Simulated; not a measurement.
# Ga2C: one candidate structure, part 2 of 3

Where does Ga2C go from the start given, cadmium chloride type (R-3m, No. 166)?

DFT PBE, scalar-relativistic, plane waves, PAW. Earlier steps stand in the parts before.

## (3) Rough relaxation on the coarse mesh (candidate A)

File input.yaml:

```yaml
crystal:
  lattice:
    - [1.6164811991, 0.9332758555, 4.8821867381]
    - [-1.6164811991, 0.9332758555, 4.8821867381]
    - [0.0, -1.8665517109, 4.8821867381]
  atoms:
    - { symbol: Ga, position: [0.75, 0.75, 0.75] }
    - { symbol: Ga, position: [0.25, 0.25, 0.25] }
    - { symbol: C, position: [0.0, 0.0, 0.0] }
basis:
  ecutwfc: 420
kpoints:
  mp_grid: { grid: [6, 6, 6] }
hamiltonian:
  xc: pbe
scf:
  occupations: { method: gaussian, width: 0.1 }
  lower_state_search: "off"
output:
  forces: true
  stress: true
  eigenvalues: true
relax:
  adjacent_minimum: "off"
  f_tol: 0.04
  max_steps: 70
  cell: { stress_tol: 0.4 }
```

Started as:

```sh
dft run input.yaml --threads 1 --pin off --max-ram 2560MiB --backend cpu --events-out ev --progress --plain --runs-dir out
```

The program printed:

```text
Warning: RAYON_NUM_THREADS=1 ignored (pool sized by the plan → 1); use --threads N
basis.fft_grid_basis auto: the FFT boxes are laid along the combinations [[1, 0, -1], [0, 1, -1], [0, 0, 1]] of the cell's own vectors, 3.233, 3.233 and 5.227 Å long. The dense box has 24×24×36 points. Along the cell's own vectors, as sized, it would have 36×36×36, 2.25 times as many. Of the 12 symmetry operations that the crystal satisfies within crystal.symmetry.tolerance (time reversal apart; of a slab, those that keep its plane) the dense box along the cell's own vectors carries 12, and the one as laid loses 8 of those. basis.fft_grid_basis: typed keeps the cell's own vectors: state it where this run's energies or levels are differenced outside the engine with another run's, or held beside a run that keeps those vectors.
Engine: dft, aarch64-unknown-linux-gnu
Pseudopotentials: kind: paw
Pseudopotential: Ga, paw, valence charge 13, recommended cutoff 420 eV (normal), Ga.paw
Pseudopotential: C, paw, valence charge 4, recommended cutoff 420 eV (normal), C.paw
Functional definition: PBE
  parameter kappa = 0.804
  parameter beta = 0.06672455060314922
  exchange = pbe_x(kappa = kappa, mu = beta*pi^2/3)
  correlation = pbe_c(beta = beta)
Crystal: 3 atoms, lattice volume = 44.192 Å³
Basis set: ecut = 420 eV, 881 PW (Γ), FFT grids on a1−a3, a2−a3, a3, exchange–correlation on 48×48×72 points (8 copies of the dense FFT grid, shifted against one another)
Bands: 19, of which v1, the nominal top of the filled ones, is band 15 counted from 1 (14 counted from 0)
Symmetry: 12 space group operations
Space group: R-3m (ITA 166), of the structure as read, at distance tolerance 3.5e-5 Å
k-points: 32 of 216
Non-local potential: Ga, projectors of the file, l = 0: 2, l = 1: 2, l = 2: 3, l = 3: 1
Non-local potential: C, projectors of the file, l = 0: 2, l = 1: 2, l = 2: 1
PAW form: soft (Blöchl's): semilocal exchange-correlation on the pseudo side does not see the compensation charge
PAW one-centre angular grid: Ga, 590 points (default); XC on 64 Gauss nodes
PAW one-centre angular grid: C, 110 points (default); XC on 64 Gauss nodes
Initial density: superposition of atomic densities (neutral atoms: chi_scale 0, normalization atom), corrected by the library's trained network
Initial wavefunctions: pseudopotential atomic-orbital guess
Functional: x = pbe(κ = 0.804, μ = 0.2195149727645171), c = pbe(β = 0.06672455060314922)
SCF iter   1: F=—  HF=-7814.622978 eV  |F-HF|=—  |Δ(HF+E_count)|=         —  Δρ=5.28e-3  dr2=2.78e-2  ethr=1.77e-3  ⟨swp⟩=5.1  Hψ=2620  notcnv=0
preconditioner: auto → Kerker (q_TF=auto, 2.558 Å⁻¹)  [metal: Δε(μ)=0.018 eV  Ē_g=15.511 eV  σ=0.100 eV  W_gap=0.10  n_scr=14 (ndim 8)  ℏωp=30.6 eV  f_vac=0.000  D(μ)=2.50/eV (n_scr^D=28)]
SCF iter   2: F=—  HF=-7814.618639 eV  |F-HF|=—  |Δ(HF+E_count)|=   4.34e-3  Δρ=1.77e-3  dr2=1.84e-3  ethr=9.25e-5  ⟨swp⟩=1.0  Hψ=864  notcnv=0
SCF iter   3: F=—  HF=-7814.618469 eV  |F-HF|=—  |Δ(HF+E_count)|=   1.70e-4  Δρ=8.64e-4  dr2=4.69e-4  ethr=6.15e-6  ⟨swp⟩=2.1  Hψ=925  notcnv=0
SCF iter   4: F=—  HF=-7814.618428 eV  |F-HF|=—  |Δ(HF+E_count)|=   4.05e-5  Δρ=4.47e-4  dr2=1.04e-4  ethr=1.56e-6  ⟨swp⟩=2.2  Hψ=1066  notcnv=0
SCF iter   5: F=—  HF=-7814.618419 eV  |F-HF|=—  |Δ(HF+E_count)|=   9.60e-6  Δρ=9.80e-5  dr2=4.23e-6  ethr=3.47e-7  ⟨swp⟩=2.0  Hψ=725  notcnv=0
SCF iter   6: F=—  HF=-7814.618417 eV  |F-HF|=—  |Δ(HF+E_count)|=   1.51e-6  Δρ=2.99e-5  dr2=2.87e-7  ethr=1.41e-8  ⟨swp⟩=2.0  Hψ=1040  notcnv=0
SCF iter   7: F=-7814.618417 eV  HF=-7814.618417 eV  |F-HF|=8.90e-9  |Δ(HF+E_count)|=   6.29e-8  Δρ=6.81e-6  dr2=2.14e-8  ethr=3.33e-10  ⟨swp⟩=4.9  Hψ=2477  notcnv=0
SCF 1 converged in 7 iterations: F = -7814.618417 eV  dr2 = 2.14e-8
relax step   1: F+E_penalty+E_count = -7814.61841714 eV  Δ(F+E_penalty+E_count) = +0.000e0 eV  max|allowed force component| = 6.943e-1 eV/Å  Δτ_max = 0.0000 Å  P = -5.828 GPa  Ω = 44.192 Å³  (7 SCF iters, dr2 threshold 1.00e-7 eV, accepted)
Crystal: 3 atoms, lattice volume = 42.677 Å³
Basis set: ecut = 420 eV, 843 PW (Γ), FFT grids on a1−a3, a2−a3, a3, exchange–correlation on 48×48×72 points (8 copies of the dense FFT grid, shifted against one another)
Initial density: handed on by an earlier stage of this run
Initial wavefunctions: those handed on with the density
iter 1 solved again at ethr=4.70e-4 eV; its pass at ethr=3.10e-3 eV (dr2=1.41e-1 eV) is discarded
SCF iter   1: F=—  HF=-7814.772684 eV  |F-HF|=—  |Δ(HF+E_count)|=         —  Δρ=1.35e-2  dr2=1.41e-1  ethr=4.70e-4  ⟨swp⟩=1.1  Hψ=3945  notcnv=0
preconditioner: auto → Kerker (q_TF=auto, 2.573 Å⁻¹)  [metal: Δε(μ)=0.069 eV  Ē_g=15.660 eV  σ=0.100 eV  W_gap=0.35  n_scr=14 (ndim 8)  ℏωp=31.1 eV  f_vac=0.000  D(μ)=2.07/eV (n_scr^D=22)]
SCF iter   2: F=—  HF=-7814.750301 eV  |F-HF|=—  |Δ(HF+E_count)|=   2.24e-2  Δρ=3.70e-3  dr2=6.06e-3  ethr=4.70e-4  ⟨swp⟩=2.0  Hψ=786  notcnv=0
SCF iter   3: F=—  HF=-7814.749944 eV  |F-HF|=—  |Δ(HF+E_count)|=   3.56e-4  Δρ=1.90e-3  dr2=1.24e-3  ethr=2.02e-5  ⟨swp⟩=2.6  Hψ=1059  notcnv=0
SCF iter   4: F=—  HF=-7814.749957 eV  |F-HF|=—  |Δ(HF+E_count)|=   1.28e-5  Δρ=7.11e-4  dr2=2.74e-4  ethr=4.13e-6  ⟨swp⟩=2.0  Hψ=944  notcnv=0
SCF iter   5: F=—  HF=-7814.749861 eV  |F-HF|=—  |Δ(HF+E_count)|=   9.64e-5  Δρ=2.98e-4  dr2=5.36e-5  ethr=9.12e-7  ⟨swp⟩=2.0  Hψ=1079  notcnv=0
SCF iter   6: F=—  HF=-7814.749858 eV  |F-HF|=—  |Δ(HF+E_count)|=   2.54e-6  Δρ=1.33e-4  dr2=8.50e-6  ethr=1.79e-7  ⟨swp⟩=2.2  Hψ=832  notcnv=0
SCF iter   7: F=—  HF=-7814.749857 eV  |F-HF|=—  |Δ(HF+E_count)|=   8.95e-7  Δρ=2.75e-5  dr2=3.24e-7  ethr=2.83e-8  ⟨swp⟩=2.7  Hψ=1023  notcnv=0
SCF iter   8: F=-7814.749857 eV  HF=-7814.749857 eV  |F-HF|=4.46e-8  |Δ(HF+E_count)|=   1.93e-8  Δρ=1.12e-5  dr2=6.30e-8  ethr=1.00e-9  ⟨swp⟩=5.5  Hψ=2738  notcnv=0
SCF 2 converged in 8 iterations: F = -7814.749857 eV  dr2 = 6.30e-8
relax step   2: F+E_penalty+E_count = -7814.74985738 eV  Δ(F+E_penalty+E_count) = -1.314e-1 eV  max|allowed force component| = 3.045e-1 eV/Å  Δτ_max = 0.0281 Å  P = -2.244 GPa  Ω = 42.677 Å³  energy of the carried Pulay correction = +1.464e-3 eV  (8 SCF iters, dr2 threshold 3.00e-7 eV, accepted)
Crystal: 3 atoms, lattice volume = 41.721 Å³
Basis set: ecut = 420 eV, 837 PW (Γ), FFT grids on a1−a3, a2−a3, a3, exchange–correlation on 48×48×72 points (8 copies of the dense FFT grid, shifted against one another)
iter 1 solved again at ethr=6.74e-5 eV; its pass at ethr=3.10e-3 eV (dr2=2.02e-2 eV) is discarded
SCF iter   1: F=—  HF=-7814.763474 eV  |F-HF|=—  |Δ(HF+E_count)|=         —  Δρ=6.23e-3  dr2=2.03e-2  ethr=6.74e-5  ⟨swp⟩=2.1  Hψ=4504  notcnv=0
preconditioner: auto → Kerker (q_TF=auto, 2.582 Å⁻¹)  [metal: Δε(μ)=0.147 eV  Ē_g=15.810 eV  σ=0.100 eV  W_gap=0.49  n_scr=14 (ndim 8)  ℏωp=31.5 eV  f_vac=0.000  D(μ)=0.89/eV (n_scr^D=2)]
SCF iter   2: F=—  HF=-7814.759368 eV  |F-HF|=—  |Δ(HF+E_count)|=   4.11e-3  Δρ=2.80e-3  dr2=3.60e-3  ethr=6.74e-5  ⟨swp⟩=2.1  Hψ=717  notcnv=0
SCF iter   3: F=—  HF=-7814.758812 eV  |F-HF|=—  |Δ(HF+E_count)|=   5.56e-4  Δρ=8.99e-4  dr2=2.99e-4  ethr=1.20e-5  ⟨swp⟩=2.0  Hψ=880  notcnv=0
SCF iter   4: F=—  HF=-7814.758854 eV  |F-HF|=—  |Δ(HF+E_count)|=   4.26e-5  Δρ=3.11e-4  dr2=4.06e-5  ethr=9.96e-7  ⟨swp⟩=2.3  Hψ=1079  notcnv=0
SCF iter   5: F=—  HF=-7814.758844 eV  |F-HF|=—  |Δ(HF+E_count)|=   1.07e-5  Δρ=1.58e-4  dr2=9.15e-6  ethr=1.35e-7  ⟨swp⟩=2.4  Hψ=1232  notcnv=0
SCF iter   6: F=—  HF=-7814.758842 eV  |F-HF|=—  |Δ(HF+E_count)|=   1.75e-6  Δρ=5.49e-5  dr2=1.67e-6  ethr=3.05e-8  ⟨swp⟩=2.0  Hψ=1087  notcnv=0
SCF iter   7: F=—  HF=-7814.758842 eV  |F-HF|=—  |Δ(HF+E_count)|=   2.61e-7  Δρ=2.47e-5  dr2=3.11e-7  ethr=5.56e-9  ⟨swp⟩=2.0  Hψ=1077  notcnv=0
SCF iter   8: F=-7814.758842 eV  HF=-7814.758842 eV  |F-HF|=8.99e-10  |Δ(HF+E_count)|=   3.33e-8  Δρ=6.55e-6  dr2=2.24e-8  ethr=1.00e-9  ⟨swp⟩=6.0  Hψ=3209  notcnv=0
SCF 3 converged in 8 iterations: F = -7814.758842 eV  dr2 = 2.24e-8
relax step   3: F+E_penalty+E_count = -7814.75884166 eV  Δ(F+E_penalty+E_count) = -8.984e-3 eV  max|allowed force component| = 2.852e-1 eV/Å  Δτ_max = 0.0238 Å  P = +0.652 GPa  Ω = 41.721 Å³  energy of the carried Pulay correction = +2.415e-3 eV  (8 SCF iters, dr2 threshold 3.00e-7 eV, accepted)
Crystal: 3 atoms, lattice volume = 41.871 Å³
Basis set: ecut = 420 eV, 831 PW (Γ), FFT grids on a1−a3, a2−a3, a3, exchange–correlation on 48×48×72 points (8 copies of the dense FFT grid, shifted against one another)
iter 1 solved again at ethr=7.67e-6 eV; its pass at ethr=3.10e-3 eV (dr2=2.30e-3 eV) is discarded
SCF iter   1: F=—  HF=-7814.772684 eV  |F-HF|=—  |Δ(HF+E_count)|=         —  Δρ=3.13e-3  dr2=2.32e-3  ethr=7.67e-6  ⟨swp⟩=2.0  Hψ=4362  notcnv=0
preconditioner: auto → Kerker (q_TF=auto, 2.581 Å⁻¹)  [metal: Δε(μ)=0.017 eV  Ē_g=15.811 eV  σ=0.100 eV  W_gap=0.09  n_scr=14 (ndim 8)  ℏωp=31.4 eV  f_vac=0.000  D(μ)=1.48/eV (n_scr^D=14)]
SCF iter   2: F=—  HF=-7814.772360 eV  |F-HF|=—  |Δ(HF+E_count)|=   3.24e-4  Δρ=1.80e-3  dr2=1.01e-3  ethr=7.67e-6  ⟨swp⟩=1.0  Hψ=608  notcnv=0
SCF iter   3: F=—  HF=-7814.772113 eV  |F-HF|=—  |Δ(HF+E_count)|=   2.47e-4  Δρ=3.11e-4  dr2=4.88e-5  ethr=3.36e-6  ⟨swp⟩=2.0  Hψ=753  notcnv=0
SCF iter   4: F=—  HF=-7814.772110 eV  |F-HF|=—  |Δ(HF+E_count)|=   2.44e-6  Δρ=1.84e-4  dr2=1.13e-5  ethr=1.63e-7  ⟨swp⟩=2.1  Hψ=1103  notcnv=0
SCF iter   5: F=—  HF=-7814.772102 eV  |F-HF|=—  |Δ(HF+E_count)|=   8.26e-6  Δρ=4.57e-5  dr2=9.62e-7  ethr=3.77e-8  ⟨swp⟩=2.0  Hψ=1088  notcnv=0
SCF iter   6: F=-7814.772102 eV  HF=-7814.772102 eV  |F-HF|=1.49e-8  |Δ(HF+E_count)|=   2.64e-7  Δρ=1.68e-5  dr2=9.72e-8  ethr=1.00e-9  ⟨swp⟩=7.2  Hψ=3370  notcnv=0
SCF 4 converged in 6 iterations: F = -7814.772102 eV  dr2 = 9.72e-8
relax step   4: F+E_penalty+E_count = -7814.77210217 eV  Δ(F+E_penalty+E_count) = -1.326e-2 eV  max|allowed force component| = 1.290e-1 eV/Å  Δτ_max = 0.0121 Å  P = -0.084 GPa  Ω = 41.871 Å³  energy of the carried Pulay correction = +2.265e-3 eV  (6 SCF iters, dr2 threshold 3.00e-7 eV, accepted)
Crystal: 3 atoms, lattice volume = 41.816 Å³
iter 1 solved again at ethr=1.36e-6 eV; its pass at ethr=3.10e-3 eV (dr2=4.07e-4 eV) is discarded
SCF iter   1: F=—  HF=-7814.775108 eV  |F-HF|=—  |Δ(HF+E_count)|=         —  Δρ=1.21e-3  dr2=4.28e-4  ethr=1.36e-6  ⟨swp⟩=3.2  Hψ=4420  notcnv=0
preconditioner: auto → Kerker (q_TF=auto, 2.581 Å⁻¹)  [metal: Δε(μ)=0.045 eV  Ē_g=15.826 eV  σ=0.100 eV  W_gap=0.25  n_scr=14 (ndim 8)  ℏωp=31.5 eV  f_vac=0.000  D(μ)=1.22/eV (n_scr^D=8)]
SCF iter   2: F=—  HF=-7814.775031 eV  |F-HF|=—  |Δ(HF+E_count)|=   7.68e-5  Δρ=6.21e-4  dr2=1.02e-4  ethr=1.36e-6  ⟨swp⟩=1.7  Hψ=639  notcnv=0
SCF iter   3: F=—  HF=-7814.775013 eV  |F-HF|=—  |Δ(HF+E_count)|=   1.77e-5  Δρ=1.35e-4  dr2=8.96e-6  ethr=3.39e-7  ⟨swp⟩=2.2  Hψ=796  notcnv=0
SCF iter   4: F=—  HF=-7814.775014 eV  |F-HF|=—  |Δ(HF+E_count)|=   2.12e-7  Δρ=5.00e-5  dr2=9.16e-7  ethr=2.99e-8  ⟨swp⟩=2.1  Hψ=1078  notcnv=0
SCF iter   5: F=—  HF=-7814.775013 eV  |F-HF|=—  |Δ(HF+E_count)|=   3.13e-7  Δρ=2.74e-5  dr2=2.72e-7  ethr=1.00e-9  ⟨swp⟩=7.9  Hψ=3726  notcnv=0
SCF iter   6: F=-7814.775013 eV  HF=-7814.775013 eV  |F-HF|=8.23e-8  |Δ(HF+E_count)|=   1.25e-7  Δρ=1.18e-5  dr2=5.88e-8  ethr=9.06e-10  ⟨swp⟩=5.9  Hψ=2968  notcnv=0
SCF 5 converged in 6 iterations: F = -7814.775013 eV  dr2 = 5.88e-8
relax step   5: F+E_penalty+E_count = -7814.77501310 eV  Δ(F+E_penalty+E_count) = -2.911e-3 eV  max|allowed force component| = 1.302e-2 eV/Å  Δτ_max = 0.0065 Å  P = +0.252 GPa  Ω = 41.816 Å³  energy of the carried Pulay correction = +2.320e-3 eV  (6 SCF iters, dr2 threshold 3.00e-7 eV, accepted)
Crystal: 3 atoms, lattice volume = 41.951 Å³
iter 1 solved again at ethr=2.80e-7 eV; its pass at ethr=3.10e-3 eV (dr2=8.41e-5 eV) is discarded
SCF iter   1: F=—  HF=-7814.775032 eV  |F-HF|=—  |Δ(HF+E_count)|=         —  Δρ=3.67e-4  dr2=7.81e-5  ethr=2.80e-7  ⟨swp⟩=3.0  Hψ=3939  notcnv=0
preconditioner: auto → Kerker (q_TF=auto, 2.580 Å⁻¹)  [metal: Δε(μ)=0.050 eV  Ē_g=15.815 eV  σ=0.100 eV  W_gap=0.27  n_scr=14 (ndim 8)  ℏωp=31.4 eV  f_vac=0.000  D(μ)=1.25/eV (n_scr^D=8)]
SCF iter   2: F=—  HF=-7814.775013 eV  |F-HF|=—  |Δ(HF+E_count)|=   1.91e-5  Δρ=1.28e-4  dr2=8.55e-6  ethr=2.60e-7  ⟨swp⟩=2.0  Hψ=707  notcnv=0
SCF iter   3: F=—  HF=-7814.775011 eV  |F-HF|=—  |Δ(HF+E_count)|=   1.49e-6  Δρ=4.66e-5  dr2=8.11e-7  ethr=2.85e-8  ⟨swp⟩=2.5  Hψ=1062  notcnv=0
SCF iter   4: F=-7814.775011 eV  HF=-7814.775011 eV  |F-HF|=4.17e-8  |Δ(HF+E_count)|=   6.88e-8  Δρ=2.60e-5  dr2=2.45e-7  ethr=1.00e-9  ⟨swp⟩=7.0  Hψ=3336  notcnv=0
SCF 6 converged in 4 iterations: F = -7814.775011 eV  dr2 = 2.45e-7
relax step   6: F+E_penalty+E_count = -7814.77501105 eV  Δ(F+E_penalty+E_count) = +2.048e-6 eV  max|allowed force component| = 3.660e-3 eV/Å  Δτ_max = 0.0012 Å  P = -0.019 GPa  Ω = 41.951 Å³  energy of the carried Pulay correction = +2.185e-3 eV  (4 SCF iters, dr2 threshold 3.00e-7 eV, accepted)
Initial wavefunctions: pseudopotential atomic-orbital guess (no wavefunctions were taken with the density)
iter 1 solved again at ethr=1.87e-8 eV; its pass at ethr=3.10e-3 eV (dr2=5.61e-6 eV) is discarded
SCF iter   1: F=—  HF=-7814.773553 eV  |F-HF|=—  |Δ(HF+E_count)|=         —  Δρ=1.69e-4  dr2=2.39e-6  ethr=1.87e-8  ⟨swp⟩=3.2  Hψ=4200  notcnv=0
preconditioner: auto → Kerker (q_TF=auto, 2.580 Å⁻¹)  [metal: Δε(μ)=0.050 eV  Ē_g=15.813 eV  σ=0.100 eV  W_gap=0.27  n_scr=14 (ndim 8)  ℏωp=31.4 eV  f_vac=0.000  D(μ)=1.24/eV (n_scr^D=8)]
SCF iter   2: F=—  HF=-7814.773556 eV  |F-HF|=—  |Δ(HF+E_count)|=   3.12e-6  Δρ=1.19e-4  dr2=1.83e-6  ethr=7.96e-9  ⟨swp⟩=2.0  Hψ=1049  notcnv=0
SCF iter   3: F=—  HF=-7814.773558 eV  |F-HF|=—  |Δ(HF+E_count)|=   1.84e-6  Δρ=2.65e-5  dr2=9.65e-8  ethr=6.09e-9  ⟨swp⟩=2.0  Hψ=1053  notcnv=0
SCF iter   4: F=—  HF=-7814.773557 eV  |F-HF|=—  |Δ(HF+E_count)|=   8.19e-8  Δρ=6.38e-6  dr2=1.60e-8  ethr=3.22e-10  ⟨swp⟩=2.0  Hψ=1088  notcnv=0
SCF iter   5: F=—  HF=-7814.773557 eV  |F-HF|=—  |Δ(HF+E_count)|=   1.67e-8  Δρ=2.05e-6  dr2=1.97e-9  ethr=5.33e-11  ⟨swp⟩=2.0  Hψ=1074  notcnv=0
SCF iter   6: F=-7814.773557 eV  HF=-7814.773557 eV  |F-HF|=1.09e-11  |Δ(HF+E_count)|=  2.67e-10  Δρ=6.11e-7  dr2=2.12e-10  ethr=6.40e-12  ⟨swp⟩=4.0  Hψ=2085  notcnv=0
SCF 7 converged in 6 iterations: F = -7814.773557 eV  dr2 = 2.12e-10
relax step   7: F+E_penalty+E_count = -7814.77355747 eV  Δ(F+E_penalty+E_count) = +1.454e-3 eV  max|allowed force component| = 3.412e-3 eV/Å  Δτ_max = 0.0000 Å  P = -0.028 GPa  Ω = 41.951 Å³  stress off target by 9.46e-2 GPa  SCF on the basis re-selected at this cell (its energy is not comparable with the rows above)  (6 SCF iters)
basis re-selected at this cell: Δ(F+E_penalty+E_count) = +1.454e-3 eV, ΔP = -0.009 GPa vs the last step (what re-selecting the basis moved, of the pressure what is left beyond the Pulay correction that the steps carried, after the strain that the cell walked since its last selection, with what the two solves' SCF thresholds leave and, on support functions, any second-order correction that the steps lacked; it is no measure of the basis error at this ecutwfc). This SCF's stress stands 9.46e-2 GPa from its target on what of the cell is left free (relax.cell.stress_tol is 4.00e-1 GPa) and its largest allowed force component is 3.41e-3 eV/Å (relax.f_tol is 4.00e-2 eV/Å): within both
SCF converged after 6 iterations
Free energy (F): -7814.773557 eV
Harris-Foulkes:  -7814.773557 eV  (|F-HF|=1.09e-11)
Internal energy: -7814.767364 eV  (E = F + TS)
E sigma→0 (E₀):  -7814.770461 eV
Entropy (-TS):   -0.006194 eV (-2.065 meV/atom)
Fermi energy:    10.300681 eV
--- Per-component energies (eV) ---
  E_band       = -36.781643
  E_kinetic    = 316.340707
  E_local      = -3655.198325  (includes V_loc(G=0)·N_el)
  E_nonlocal   = 876.889744
  E_hartree    = 1714.032618
  E_xc         = -185.375249
  E_vxc        = -174.391138  (∫ρ·V_xc dr)
  E_paw        = -4076.338796  (= ΣΔE_a)
  E_vpaw       = -828.487963  (= ΣTr[D̂ρ^β])
  E_aug_tail   = -0.000163  (compensation charges beyond the density's cutoff)
  E_ewald      = -2805.117899
  E_smearing   = -0.006194  (= −TS)
  E_closure    = -0.000000  (closes the sum)
  Σ components = -7814.773557   (vs F -7814.773557, Δ=0.00e0)
--- Forces (eV/Å), atoms counted from 1 ---
  atom   1  Ga     0.00000000    -0.00000000    -0.00341173
  atom   2  Ga     0.00000000     0.00000000     0.00341173
  atom   3  C     -0.00000000     0.00000000    -0.00000000
  max |Σ_I F_I| component: 3.70e-17 eV/Å
--- Stress (GPa, compression-positive) ---
        0.005350       0.000000      -0.000000
        0.000000       0.005350      -0.000000
        0.000000      -0.000000      -0.094627
  P = ⅓ Tr σ = -0.0280 GPa (-0.280 kbar)
--- Band table (eV; the first three rows and the last of 32) ---
  k-point 0: bands = ["-4.4792", "-4.4406", "-4.4406", "-4.4242", "-4.4242", "-4.3010", "-4.2421", "-4.2421", "-4.1308", "-4.1308", "-3.6734", "4.8466", "5.1779", "10.1394", "10.1394", "14.1536", "15.9610", "16.4089", "16.4089"]
  k-point 1: bands = ["-4.5513", "-4.4459", "-4.4317", "-4.4166", "-4.3829", "-4.2878", "-4.2635", "-4.2302", "-4.1928", "-4.1447", "-3.0883", "4.7722", "6.1000", "8.1552", "9.5799", "13.4078", "15.2631", "16.5731", "16.8715"]
  k-point 2: bands = ["-4.6744", "-4.4170", "-4.4059", "-4.3755", "-4.3206", "-4.3058", "-4.2846", "-4.2421", "-4.2049", "-4.1744", "-1.6112", "4.4553", "5.5575", "8.1685", "8.7268", "10.8512", "14.2542", "15.7177", "16.4242"]
  k-point 31: bands = ["-4.4074", "-4.3948", "-4.3948", "-4.3846", "-4.3197", "-4.3197", "-4.2863", "-4.2863", "-4.2404", "-4.2404", "-3.1827", "1.3148", "10.0322", "10.0322", "11.3026", "12.0680", "16.6765", "16.9821", "16.9821"]
--- Relaxed structure (6 steps of the walk, 6 accepted, 1 SCFs on fresh bases) ---
  F+E_penalty+E_count = -7814.77355747 eV   max|allowed force component| = 3.412e-3 eV/Å   (the final SCF, on the basis selected at the relaxed cell)
  cell:  # Å, volume = 41.9509 Å³
    - [1.6357722003651534, 0.9444135202291782, 4.525897584870937]
    - [-1.6357722003651534, 0.9444135202291782, 4.525897584870937]
    - [5.840180900986297e-34, -1.888827040412005, 4.525897584880609]
  atoms:
    - { symbol: Ga, position: [0.7467603431372979, 0.7467603431372979, 0.746760343137298] }
    - { symbol: Ga, position: [0.2532396568627024, 0.2532396568627024, 0.2532396568627024] }
    - { symbol: C, position: [-1.283088819578229e-19, -1.283088819578227e-19, -1.2830888196125992e-19] }
```

Run time: 15 s. Hardware: 1 thread of Arm Neoverse V1, shared host; peak memory 0.33 GiB.

Step by step:

| step | E - E(step 1) (eV/cell) | largest force component (eV/Å) | pressure (GPa) | volume (Å³) |
| --- | --- | --- | --- | --- |
| 1 | 0.0000 | 0.6943 | -5.83 | 44.19 |
| 2 | -0.1314 | 0.3045 | -2.24 | 42.68 |
| 3 | -0.1404 | 0.2852 | 0.65 | 41.72 |
| 4 | -0.1537 | 0.1290 | -0.08 | 41.87 |
| 5 | -0.1566 | 0.0130 | 0.25 | 41.82 |
| 6 | -0.1566 | 0.0037 | -0.02 | 41.95 |
| 7 | -0.1551 | 0.0034 | -0.03 | 41.95 |

Step 1 is the start. Step 7 repeats the geometry before it on a plane-wave basis chosen anew for that cell, so its energy need not be comparable with the rows above.

Lengths and angles in the start's conventional setting:

|  | before | after | change |
| --- | --- | --- | --- |
| a (Å) | 3.233 | 3.272 | +1.2 % |
| b (Å) | 3.233 | 3.272 | +1.2 % |
| c (Å) | 14.647 | 13.578 | -7.3 % |
| volume (Å³/atom) | 14.73 | 13.98 | -5.1 % |
| shortest distance (Å) | 2.230 | 2.180 | -2.3 % |
| space group (0.01 Å) | R-3m | R-3m | same |

Forces and stress were held to the start's 12 operations: a distortion of lower symmetry was not tested.

[end of part 2 of 3]
